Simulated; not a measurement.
# Al4CoRu3: a closer look at a trial structure, part 2 of 4

Aim: for this structure of Al4CoRu3, compute bands, density of states and charges, tighten the relaxation, compute its phonons and fit an equation of state.

DFT PBE, scalar-relativistic, plane waves, PAW. Earlier steps stand in the parts before.

### Step 3. Relaxing to 0.001 eV/Å, on the response runs' mesh and smearing

input.yaml reads:

```yaml
crystal:
  lattice:
    - [4.1993544371, 0.0, 0.0]
    - [0.0, 4.1993544371, 0.0]
    - [0.0, 0.0, 5.9531693541]
  atoms:
    - { symbol: Al, position: [0.5, 0.0, 0.7459895274] }
    - { symbol: Al, position: [0.0, 0.5, 0.7459895274] }
    - { symbol: Al, position: [0.5, 0.0, 0.2540104726] }
    - { symbol: Al, position: [0.0, 0.5, 0.2540104726] }
    - { symbol: Co, position: [0.0, 0.0, 0.5] }
    - { symbol: Ru, position: [0.0, 0.0, 0.0] }
    - { symbol: Ru, position: [0.5, 0.5, 0.0] }
    - { symbol: Ru, position: [0.5, 0.5, 0.5] }
basis:
  ecutwfc: 420
kpoints:
  mp_grid: { grid: [10, 10, 6] }
hamiltonian:
  xc: pbe
scf:
  occupations: { method: fermi_dirac, width: 0.15 }
output:
  forces: true
  stress: true
  eigenvalues: true
relax:
  adjacent_minimum: "off"
  f_tol: 0.001
  max_steps: 60
  cell: { stress_tol: 0.01 }
```

Launch:

```bash
> dft run input.yaml --threads 1 --pin off --max-ram 2560MiB --backend cpu --events-out ev --progress --plain --runs-dir out
```

The program printed:

```text
Warning: RAYON_NUM_THREADS=1 ignored (pool sized by the plan → 1); use --threads N
band count auto-derived: 48 (N_el = 77.0; filled up to band 39; 47 by the electrons, moments and atoms)
Engine: dft, x86_64-unknown-linux-gnu
Pseudopotentials: kind: paw
Pseudopotential: Al, paw, valence charge 3, recommended cutoff 420 eV (normal), Al.paw
Pseudopotential: Co, paw, valence charge 17, recommended cutoff 420 eV (normal), Co.paw
Pseudopotential: Ru, paw, valence charge 16, recommended cutoff 420 eV (normal), Ru.paw
Functional definition: PBE
  parameter kappa = 0.804
  parameter beta = 0.06672455060314922
  exchange = pbe_x(kappa = kappa, mu = beta*pi^2/3)
  correlation = pbe_c(beta = beta)
Crystal: 8 atoms, lattice volume = 104.982 Å³
Basis set: ecut = 420 eV, 1999 PW (Γ), exchange–correlation on 60×60×80 points (8 copies of the dense FFT grid, shifted against one another)
Bands: 48, of which v1, the nominal top of the filled ones, is band 39 counted from 1 (38 counted from 0)
Symmetry: 16 space group operations
Space group: P4/mmm (ITA 123), of the structure as read, at distance tolerance 4.7e-5 Å
k-points: 84 of 600
Non-local potential: Al, projectors of the file, l = 0: 2, l = 1: 2, l = 2: 1
Non-local potential: Co, projectors of the file, l = 0: 3, l = 1: 2, l = 2: 3, l = 3: 1
Non-local potential: Ru, projectors of the file, l = 0: 3, l = 1: 2, l = 2: 2, l = 3: 1
PAW form: soft (Blöchl's): semilocal exchange-correlation on the pseudo side does not see the compensation charge
PAW one-centre angular grid: Al, 110 points (default); XC on 64 Gauss nodes
PAW one-centre angular grid: Co, 590 points (default); XC on 64 Gauss nodes
PAW one-centre angular grid: Ru, 590 points (default); XC on 64 Gauss nodes
Initial density: superposition of atomic densities (neutral atoms: chi_scale 0, normalization atom), corrected by the library's trained network
Initial wavefunctions: pseudopotential atomic-orbital guess
Functional: x = pbe(κ = 0.804, μ = 0.2195149727645171), c = pbe(β = 0.06672455060314922)
SCF iter   1: F=—  HF=-24917.455953 eV  |F-HF|=—  |Δ(HF+E_count)|=         —  Δρ=4.11e-3  dr2=1.49e-2  ethr=1.77e-3  ⟨swp⟩=7.8  Hψ=16343  notcnv=0  defer=5
preconditioner: auto → Kerker (q_TF=auto, 2.591 Å⁻¹)  [metal: Δε(μ)=0.010 eV  Ē_g=6.277 eV  σ=0.150 eV  W_gap=0.02  n_scr=36 (ndim 8)  ℏωp=24.3 eV  f_vac=0.000  D(μ)=5.24/eV (n_scr^D=48)]
SCF iter   2: F=—  HF=-24917.453984 eV  |F-HF|=—  |Δ(HF+E_count)|=   1.97e-3  Δρ=1.96e-3  dr2=4.29e-3  ethr=1.94e-5  ⟨swp⟩=2.0  Hψ=5123  notcnv=0  defer=4
SCF iter   3: F=—  HF=-24917.453316 eV  |F-HF|=—  |Δ(HF+E_count)|=   6.68e-4  Δρ=5.85e-4  dr2=4.03e-4  ethr=5.57e-6  ⟨swp⟩=2.1  Hψ=5540  notcnv=0  defer=4
SCF iter   4: F=—  HF=-24917.453294 eV  |F-HF|=—  |Δ(HF+E_count)|=   2.19e-5  Δρ=1.61e-4  dr2=7.93e-5  ethr=5.23e-7  ⟨swp⟩=1.5  Hψ=4097  notcnv=0  defer=4
SCF iter   5: F=—  HF=-24917.453529 eV  |F-HF|=—  |Δ(HF+E_count)|=   2.35e-4  Δρ=1.41e-4  dr2=3.39e-5  ethr=1.03e-7  ⟨swp⟩=1.4  Hψ=4073  notcnv=0  defer=4
SCF iter   6: F=—  HF=-24917.453527 eV  |F-HF|=—  |Δ(HF+E_count)|=   2.47e-6  Δρ=2.30e-5  dr2=1.00e-6  ethr=4.40e-8  ⟨swp⟩=1.0  Hψ=4024  notcnv=0  defer=4
SCF iter   7: F=—  HF=-24917.453527 eV  |F-HF|=—  |Δ(HF+E_count)|=   1.60e-7  Δρ=8.02e-6  dr2=1.01e-7  ethr=1.30e-9  ⟨swp⟩=2.2  Hψ=6224  notcnv=0  defer=4
SCF iter   8: F=-24917.453527 eV  HF=-24917.453527 eV  |F-HF|=6.42e-9  |Δ(HF+E_count)|=   2.18e-8  Δρ=2.59e-6  dr2=6.04e-9  ethr=1.30e-10  ⟨swp⟩=5.4  Hψ=13318  notcnv=0
SCF 1 converged in 8 iterations: F = -24917.453527 eV  dr2 = 6.04e-9
relax step   1: F+E_penalty+E_count = -24917.45352670 eV  Δ(F+E_penalty+E_count) = +0.000e0 eV  max|allowed force component| = 9.530e-3 eV/Å  Δτ_max = 0.0000 Å  P = +0.410 GPa  Ω = 104.982 Å³  (8 SCF iters, dr2 threshold 1.00e-7 eV, accepted)
Crystal: 8 atoms, lattice volume = 105.222 Å³
Basis set: ecut = 420 eV, 2007 PW (Γ), exchange–correlation on 60×60×80 points (8 copies of the dense FFT grid, shifted against one another)
Initial density: handed on by an earlier stage of this run
Initial wavefunctions: those handed on with the density
iter 1 solved again at ethr=1.51e-6 eV; its pass at ethr=3.10e-3 eV (dr2=1.17e-3 eV) is discarded
SCF iter   1: F=—  HF=-24917.453593 eV  |F-HF|=—  |Δ(HF+E_count)|=         —  Δρ=8.02e-4  dr2=1.14e-3  ethr=1.51e-6  ⟨swp⟩=2.2  Hψ=17263  notcnv=0
preconditioner: auto → Kerker (q_TF=auto, 2.590 Å⁻¹)  [metal: Δε(μ)=0.009 eV  Ē_g=6.252 eV  σ=0.150 eV  W_gap=0.01  n_scr=36 (ndim 8)  ℏωp=24.3 eV  f_vac=0.000  D(μ)=5.27/eV (n_scr^D=48)]
SCF iter   2: F=—  HF=-24917.453545 eV  |F-HF|=—  |Δ(HF+E_count)|=   4.72e-5  Δρ=4.00e-4  dr2=3.25e-4  ethr=1.49e-6  ⟨swp⟩=1.0  Hψ=4032  notcnv=0
SCF iter   3: F=—  HF=-24917.453748 eV  |F-HF|=—  |Δ(HF+E_count)|=   2.03e-4  Δρ=5.74e-5  dr2=1.17e-5  ethr=4.22e-7  ⟨swp⟩=1.0  Hψ=4032  notcnv=0
iter 4 did not close the SCF: its close was put off for the readings that it lacked (scf_convergence_deferred on its scf_iter line)
SCF iter   4: F=-24917.453747 eV  HF=-24917.453747 eV  |F-HF|=3.58e-7  |Δ(HF+E_count)|=   9.77e-7  Δρ=1.50e-5  dr2=4.54e-7  ethr=1.52e-8  ⟨swp⟩=1.1  Hψ=4038  notcnv=0
iter 5 did not close the SCF: its close was put off for the readings that it lacked (scf_convergence_deferred on its scf_iter line)
SCF iter   5: F=-24917.453747 eV  HF=-24917.453747 eV  |F-HF|=1.86e-8  |Δ(HF+E_count)|=   1.18e-7  Δρ=4.65e-6  dr2=1.84e-8  ethr=5.89e-10  ⟨swp⟩=2.0  Hψ=6858  notcnv=0
SCF iter   6: F=-24917.453747 eV  HF=-24917.453747 eV  |F-HF|=1.23e-8  |Δ(HF+E_count)|=  8.00e-11  Δρ=3.71e-6  dr2=1.61e-8  ethr=2.39e-11  ⟨swp⟩=1.1  Hψ=11704  notcnv=0
SCF 2 converged in 6 iterations: F = -24917.453747 eV  dr2 = 1.61e-8
relax step   2: F+E_penalty+E_count = -24917.45374735 eV  Δ(F+E_penalty+E_count) = -2.206e-4 eV  max|allowed force component| = 4.397e-3 eV/Å  Δτ_max = 0.0004 Å  P = -0.035 GPa  Ω = 105.222 Å³  energy of the carried Pulay correction = -1.153e-4 eV  (6 SCF iters, dr2 threshold 7.64e-7 eV, accepted)
Crystal: 8 atoms, lattice volume = 105.206 Å³
iter 1 solved again at ethr=1.98e-8 eV; its pass at ethr=3.10e-3 eV (dr2=1.52e-5 eV) is discarded
SCF iter   1: F=—  HF=-24917.453535 eV  |F-HF|=—  |Δ(HF+E_count)|=         —  Δρ=8.92e-5  dr2=1.48e-5  ethr=1.98e-8  ⟨swp⟩=2.0  Hψ=17252  notcnv=0
preconditioner: auto → Kerker (q_TF=auto, 2.590 Å⁻¹)  [metal: Δε(μ)=0.007 eV  Ē_g=6.253 eV  σ=0.150 eV  W_gap=0.01  n_scr=36 (ndim 8)  ℏωp=24.3 eV  f_vac=0.000  D(μ)=5.27/eV (n_scr^D=48)]
SCF iter   2: F=—  HF=-24917.453772 eV  |F-HF|=—  |Δ(HF+E_count)|=   2.37e-4  Δρ=4.40e-5  dr2=5.06e-6  ethr=1.92e-8  ⟨swp⟩=1.0  Hψ=4032  notcnv=0
SCF iter   3: F=—  HF=-24917.453771 eV  |F-HF|=—  |Δ(HF+E_count)|=   4.66e-7  Δρ=1.13e-5  dr2=3.31e-7  ethr=6.57e-9  ⟨swp⟩=1.1  Hψ=4051  notcnv=0
iter 4 did not close the SCF: its close was put off for the readings that it lacked (scf_convergence_deferred on its scf_iter line)
SCF iter   4: F=-24917.453771 eV  HF=-24917.453771 eV  |F-HF|=1.84e-8  |Δ(HF+E_count)|=   4.44e-8  Δρ=4.64e-6  dr2=2.35e-8  ethr=4.29e-10  ⟨swp⟩=1.0  Hψ=4034  notcnv=0
iter 5 did not close the SCF: its close was put off for the readings that it lacked (scf_convergence_deferred on its scf_iter line)
SCF iter   5: F=-24917.453771 eV  HF=-24917.453771 eV  |F-HF|=3.26e-9  |Δ(HF+E_count)|=   5.40e-9  Δρ=2.31e-6  dr2=3.58e-9  ethr=3.05e-11  ⟨swp⟩=2.0  Hψ=7178  notcnv=0
SCF iter   6: F=-24917.453771 eV  HF=-24917.453771 eV  |F-HF|=6.55e-11  |Δ(HF+E_count)|=  2.62e-10  Δρ=4.48e-7  dr2=1.33e-10  ethr=4.65e-12  ⟨swp⟩=2.0  Hψ=11702  notcnv=0
SCF 3 converged in 6 iterations: F = -24917.453771 eV  dr2 = 1.33e-10
relax step   3: F+E_penalty+E_count = -24917.45377137 eV  Δ(F+E_penalty+E_count) = -2.402e-5 eV  max|allowed force component| = 2.441e-3 eV/Å  Δτ_max = 0.0002 Å  P = -0.003 GPa  Ω = 105.206 Å³  energy of the carried Pulay correction = -1.076e-4 eV  (6 SCF iters, dr2 threshold 2.37e-8 eV, accepted)
Crystal: 8 atoms, lattice volume = 105.204 Å³
iter 1 solved again at ethr=1.03e-8 eV; its pass at ethr=3.10e-3 eV (dr2=7.92e-6 eV) is discarded
SCF iter   1: F=—  HF=-24917.453539 eV  |F-HF|=—  |Δ(HF+E_count)|=         —  Δρ=5.61e-5  dr2=7.94e-6  ethr=1.03e-8  ⟨swp⟩=1.0  Hψ=13753  notcnv=0
SCF iter   2: F=—  HF=-24917.453774 eV  |F-HF|=—  |Δ(HF+E_count)|=   2.35e-4  Δρ=2.78e-5  dr2=2.66e-6  ethr=1.03e-8  ⟨swp⟩=1.0  Hψ=4042  notcnv=0
SCF iter   3: F=—  HF=-24917.453773 eV  |F-HF|=—  |Δ(HF+E_count)|=   4.30e-7  Δρ=5.32e-6  dr2=1.13e-7  ethr=3.46e-9  ⟨swp⟩=1.0  Hψ=4032  notcnv=0
SCF iter   4: F=—  HF=-24917.453773 eV  |F-HF|=—  |Δ(HF+E_count)|=   1.16e-8  Δρ=1.97e-6  dr2=4.28e-9  ethr=1.47e-10  ⟨swp⟩=1.3  Hψ=4129  notcnv=0
iter 5 did not close the SCF: its close was put off for the readings that it lacked (scf_convergence_deferred on its scf_iter line)
SCF iter   5: F=-24917.453773 eV  HF=-24917.453773 eV  |F-HF|=1.60e-10  |Δ(HF+E_count)|=  5.09e-10  Δρ=6.34e-7  dr2=2.50e-10  ethr=5.56e-12  ⟨swp⟩=2.0  Hψ=5638  notcnv=0
SCF iter   6: F=-24917.453773 eV  HF=-24917.453773 eV  |F-HF|=0.00e0  |Δ(HF+E_count)|=  7.28e-12  Δρ=1.01e-7  dr2=9.30e-12  ethr=1.00e-12  ⟨swp⟩=2.7  Hψ=12413  notcnv=0
SCF 4 converged in 6 iterations: F = -24917.453773 eV  dr2 = 9.30e-12
relax step   4: F+E_penalty+E_count = -24917.45377329 eV  Δ(F+E_penalty+E_count) = -1.918e-6 eV  max|allowed force component| = 5.683e-4 eV/Å  Δτ_max = 0.0002 Å  P = +0.002 GPa  Ω = 105.204 Å³  energy of the carried Pulay correction = -1.067e-4 eV  (6 SCF iters, dr2 threshold 3.72e-10 eV, accepted)
Initial wavefunctions: pseudopotential atomic-orbital guess (no wavefunctions were taken with the density)
iter 1 solved again at ethr=5.73e-7 eV; its pass at ethr=3.10e-3 eV (dr2=4.41e-4 eV) is discarded
SCF iter   1: F=—  HF=-24917.453618 eV  |F-HF|=—  |Δ(HF+E_count)|=         —  Δρ=8.76e-5  dr2=1.84e-7  ethr=5.73e-7  ⟨swp⟩=3.0  Hψ=24919  notcnv=0
eigensolver tolerance schedule: the retry pair's looser diagonalisation over-reported the residual by 2404.25 of it (diagonalisation noise at 0.80 of the residual, at the tolerance the schedule requests for it); recorded, not acted on — ethr = c·dr2/N_el stays at c = 1.0e-1
SCF iter   2: F=—  HF=-24917.453868 eV  |F-HF|=—  |Δ(HF+E_count)|=   2.50e-4  Δρ=4.44e-5  dr2=4.55e-8  ethr=2.38e-10  ⟨swp⟩=2.7  Hψ=7750  notcnv=0
SCF iter   3: F=—  HF=-24917.453872 eV  |F-HF|=—  |Δ(HF+E_count)|=   3.78e-6  Δρ=3.13e-6  dr2=1.44e-9  ethr=5.90e-11  ⟨swp⟩=1.0  Hψ=4031  notcnv=0
SCF iter   4: F=—  HF=-24917.453872 eV  |F-HF|=—  |Δ(HF+E_count)|=   1.53e-8  Δρ=4.09e-7  dr2=9.62e-11  ethr=1.88e-12  ⟨swp⟩=2.2  Hψ=6261  notcnv=0
SCF iter   5: F=—  HF=-24917.453872 eV  |F-HF|=—  |Δ(HF+E_count)|=  3.64e-11  Δρ=1.79e-7  dr2=1.94e-11  ethr=1.00e-12  ⟨swp⟩=1.0  Hψ=4031  notcnv=0
iter 6 did not close the SCF: its close was put off for the readings that it lacked (scf_convergence_deferred on its scf_iter line)
SCF iter   6: F=-24917.453872 eV  HF=-24917.453872 eV  |F-HF|=0.00e0  |Δ(HF+E_count)|=  7.28e-12  Δρ=3.76e-8  dr2=1.07e-12  ethr=1.00e-12  ⟨swp⟩=1.0  Hψ=4031  notcnv=0
iter 7 did not close the SCF: its close was put off for the readings that it lacked (scf_convergence_deferred on its scf_iter line)
SCF iter   7: F=-24917.453872 eV  HF=-24917.453872 eV  |F-HF|=3.64e-12  |Δ(HF+E_count)|=  3.64e-12  Δρ=2.77e-8  dr2=6.35e-13  ethr=1.00e-12  ⟨swp⟩=1.0  Hψ=4031  notcnv=0
iter 8 did not close the SCF: its close was put off for the readings that it lacked (scf_convergence_deferred on its scf_iter line)
SCF iter   8: F=-24917.453872 eV  HF=-24917.453872 eV  |F-HF|=3.64e-12  |Δ(HF+E_count)|=  3.64e-12  Δρ=5.68e-9  dr2=3.85e-14  ethr=1.00e-12  ⟨swp⟩=1.0  Hψ=4031  notcnv=0
iter 9 did not close the SCF: its close was put off for the readings that it lacked (scf_convergence_deferred on its scf_iter line)
SCF iter   9: F=-24917.453872 eV  HF=-24917.453872 eV  |F-HF|=3.64e-12  |Δ(HF+E_count)|=  3.64e-12  Δρ=2.10e-9  dr2=3.25e-15  ethr=1.00e-12  ⟨swp⟩=1.0  Hψ=4031  notcnv=0
SCF iter  10: F=-24917.453872 eV  HF=-24917.453872 eV  |F-HF|=0.00e0  |Δ(HF+E_count)|=    0.00e0  Δρ=5.35e-10  dr2=2.40e-16  ethr=1.00e-12  ⟨swp⟩=2.1  Hψ=11492  notcnv=0
SCF 5 converged in 10 iterations: F = -24917.453872 eV  dr2 = 2.40e-16
relax step   5: F+E_penalty+E_count = -24917.45387222 eV  Δ(F+E_penalty+E_count) = -9.893e-5 eV  max|allowed force component| = 5.659e-4 eV/Å  Δτ_max = 0.0000 Å  P = +0.002 GPa  Ω = 105.204 Å³  stress off target by 3.45e-3 GPa  SCF on the basis re-selected at this cell (its energy is not comparable with the rows above)  (10 SCF iters)
basis re-selected at this cell: Δ(F+E_penalty+E_count) = -9.893e-5 eV, ΔP = +0.001 GPa vs the last step (what re-selecting the basis moved, of the pressure what is left beyond the Pulay correction that the steps carried, after the strain that the cell walked since its last selection, with what the two solves' SCF thresholds leave and, on support functions, any second-order correction that the steps lacked; it is no measure of the basis error at this ecutwfc). This SCF's stress stands 3.45e-3 GPa from its target on what of the cell is left free (relax.cell.stress_tol is 1.00e-2 GPa) and its largest allowed force component is 5.66e-4 eV/Å (relax.f_tol is 1.00e-3 eV/Å): within both
SCF converged after 10 iterations
Free energy (F): -24917.453872 eV
Harris-Foulkes:  -24917.453872 eV  (|F-HF|=0.00e0)
Internal energy: -24917.053451 eV  (E = F + TS)
E sigma→0 (E₀):  -24917.253662 eV
Entropy (-TS):   -0.400421 eV (-50.053 meV/atom)
Fermi energy:    15.419513 eV
--- Per-component energies (eV) ---
  E_band       = -657.620490
  E_kinetic    = 2110.191093
  E_local      = -9181.210816  (includes V_loc(G=0)·N_el)
  E_nonlocal   = 1530.934737
  E_hartree    = 3553.580765
  E_xc         = -896.300593
  E_vxc        = -1047.490913  (∫ρ·V_xc dr)
  E_paw        = -13772.568041  (= ΣΔE_a)
  E_vpaw       = -1177.205701  (= ΣTr[D̂ρ^β])
  E_aug_tail   = -0.000420  (compensation charges beyond the density's cutoff)
  E_ewald      = -8261.680177
  E_smearing   = -0.400421  (= −TS)
  E_closure    = 0.000000  (closes the sum)
  Σ components = -24917.453872   (vs F -24917.453872, Δ=0.00e0)
--- Forces (eV/Å), atoms counted from 1 ---
  atom   1  Al     0.00000000    -0.00000000     0.00056586
  atom   2  Al     0.00000000     0.00000000     0.00056586
  atom   3  Al     0.00000000     0.00000000    -0.00056586
  atom   4  Al    -0.00000000    -0.00000000    -0.00056586
  atom   5  Co    -0.00000000     0.00000000     0.00000000
  atom   6  Ru    -0.00000000     0.00000000     0.00000000
  atom   7  Ru    -0.00000000    -0.00000000     0.00000000
  atom   8  Ru     0.00000000     0.00000000     0.00000000
  max |Σ_I F_I| component: 1.73e-18 eV/Å
--- Stress (GPa, compression-positive) ---
        0.002017       0.000000      -0.000000
        0.000000       0.002017       0.000000
       -0.000000       0.000000       0.003455
  P = ⅓ Tr σ = 0.0025 GPa (0.025 kbar)
--- Band table (eV; the first three rows and the last of 84) ---
  k-point 0: bands = ["-78.8706", "-56.4347", "-56.3991", "-56.3641", "-42.1941", "-42.1701", "-42.1701", "-26.5711", "-26.5408", "-26.5408", "-26.5028", "-26.5028", "-26.4518", "-26.3456", "-26.3448", "-26.3448", "5.5500", "9.4782", "9.5778", "9.6802", "10.9957", "10.9957", "11.0887", "11.9111", "12.0071", "12.7444", "13.0044", "13.7851", "13.7851", "13.8774", "13.8774", "14.2888", "14.2888", "15.1876", "15.3556", "15.3556", "15.7718", "15.9993", "16.1681", "17.0489", "17.4065", "18.2050", "19.0490", "19.0861", "19.0861", "19.9819", "20.8050", "21.3957"]
  k-point 1: bands = ["-78.8706", "-56.4344", "-56.3993", "-56.3643", "-42.1941", "-42.1701", "-42.1701", "-26.5579", "-26.5403", "-26.5403", "-26.5032", "-26.5032", "-26.4524", "-26.3587", "-26.3449", "-26.3449", "5.6801", "8.5020", "9.6436", "10.6249", "10.9732", "11.0832", "11.0832", "11.9925", "12.0377", "12.8805", "12.9611", "13.1468", "13.1468", "14.0285", "14.0285", "14.9213", "14.9213", "15.1904", "15.2399", "15.2399", "15.7677", "15.8537", "15.9982", "17.0486", "17.2267", "18.4441", "18.7263", "18.7263", "19.1728", "20.0899", "20.7494", "20.7579"]
  k-point 2: bands = ["-78.8706", "-56.4337", "-56.3997", "-56.3646", "-42.1941", "-42.1701", "-42.1701", "-26.5394", "-26.5394", "-26.5229", "-26.5041", "-26.5041", "-26.4556", "-26.3914", "-26.3450", "-26.3450", "6.0627", "7.5224", "9.8175", "10.7047", "11.3310", "11.3310", "11.4372", "12.1086", "12.1448", "12.4751", "12.4751", "12.8649", "13.3087", "14.2368", "14.2368", "14.9064", "14.9064", "14.9869", "15.1964", "15.7595", "15.8787", "15.8787", "15.9960", "17.0479", "17.3182", "17.8958", "17.8958", "19.0380", "19.2420", "19.3651", "20.4597", "20.5454"]
  k-point 83: bands = ["-78.8706", "-56.4332", "-56.3871", "-56.3772", "-42.1940", "-42.1703", "-42.1703", "-26.5653", "-26.5653", "-26.5084", "-26.5084", "-26.4893", "-26.4510", "-26.4271", "-26.3258", "-26.3258", "9.4244", "9.4244", "9.9762", "9.9762", "10.2238", "10.5954", "10.7259", "11.1486", "13.0631", "13.1957", "13.3966", "13.4905", "13.4905", "13.7909", "13.8754", "13.9205", "13.9205", "14.0313", "14.0327", "14.3169", "14.7682", "14.7682", "14.9657", "14.9657", "16.2867", "16.6952", "17.5517", "17.6297", "21.5164", "21.6763", "21.6763", "22.4453"]
--- Relaxed structure (4 steps of the walk, 4 accepted, 1 SCFs on fresh bases) ---
  F+E_penalty+E_count = -24917.45387222 eV   max|allowed force component| = 5.659e-4 eV/Å   (the final SCF, on the basis selected at the relaxed cell)
  cell:  # Å, volume = 105.2039 Å³
    - [4.200770859941254, 2.5716380491998856e-34, 7.822065732982985e-34]
    - [2.5716380491998856e-34, 4.200770859941254, -5.357579269166428e-34]
    - [1.1392671371908138e-33, -7.595114247938758e-34, 5.961748570413368]
  atoms:
    - { symbol: Al, position: [0.49999999999999994, 4.7308324585698674e-35, 0.7461266929325635] }
    - { symbol: Al, position: [-3.018265790037563e-36, 0.49999999999999994, 0.7461266929325635] }
    - { symbol: Al, position: [0.49999999999999994, 4.7308324585698674e-35, 0.2538733070674365] }
    - { symbol: Al, position: [-1.1617489074985716e-35, 0.49999999999999994, 0.2538733070674365] }
    - { symbol: Co, position: [-1.053698771170772e-35, -1.0164410687219885e-34, 0.5] }
    - { symbol: Ru, position: [1.1492923503312462e-35, -4.421377987817581e-36, 5.691307583386248e-22] }
    - { symbol: Ru, position: [0.49999999999999994, 0.49999999999999994, 5.691307583386275e-22] }
    - { symbol: Ru, position: [0.49999999999999994, 0.49999999999999994, 0.5] }
```

Run time: 77 s. Hardware: 1 thread of Intel Xeon 6975P-C (Granite Rapids), shared host; peak memory 0.64 GiB.

The steps of the relaxation:

```
step  energy from step 1 (eV/cell)  largest force component (eV/Å)  pressure (GPa)  volume (Å³)
   1                        0.0000                          0.0095            0.41       104.98
   2                       -0.0002                          0.0044           -0.04       105.22
   3                       -0.0002                          0.0024            0.00       105.21
   4                       -0.0002                          0.0006            0.00       105.20
   5                       -0.0003                          0.0006            0.00       105.20
```

Step 1 is the start. Step 5 repeats the geometry before it on a plane-wave basis chosen anew for that cell, so its energy need not be comparable with the rows above.

|  | before | after | change |
| --- | --- | --- | --- |
| a (Å) | 4.199 | 4.201 | 0.0 % |
| b (Å) | 4.199 | 4.201 | 0.0 % |
| c (Å) | 5.953 | 5.962 | +0.1 % |
| volume (Å³/atom) | 13.12 | 13.15 | +0.2 % |
| shortest distance (Å) | 2.560 | 2.562 | +0.1 % |
| space group (0.01 Å) | P4/mmm | P4/mmm | same |

Forces and stress were held to the start's 16 operations: a distortion of lower symmetry was not tested.

(Continued in part 3 of 4.)
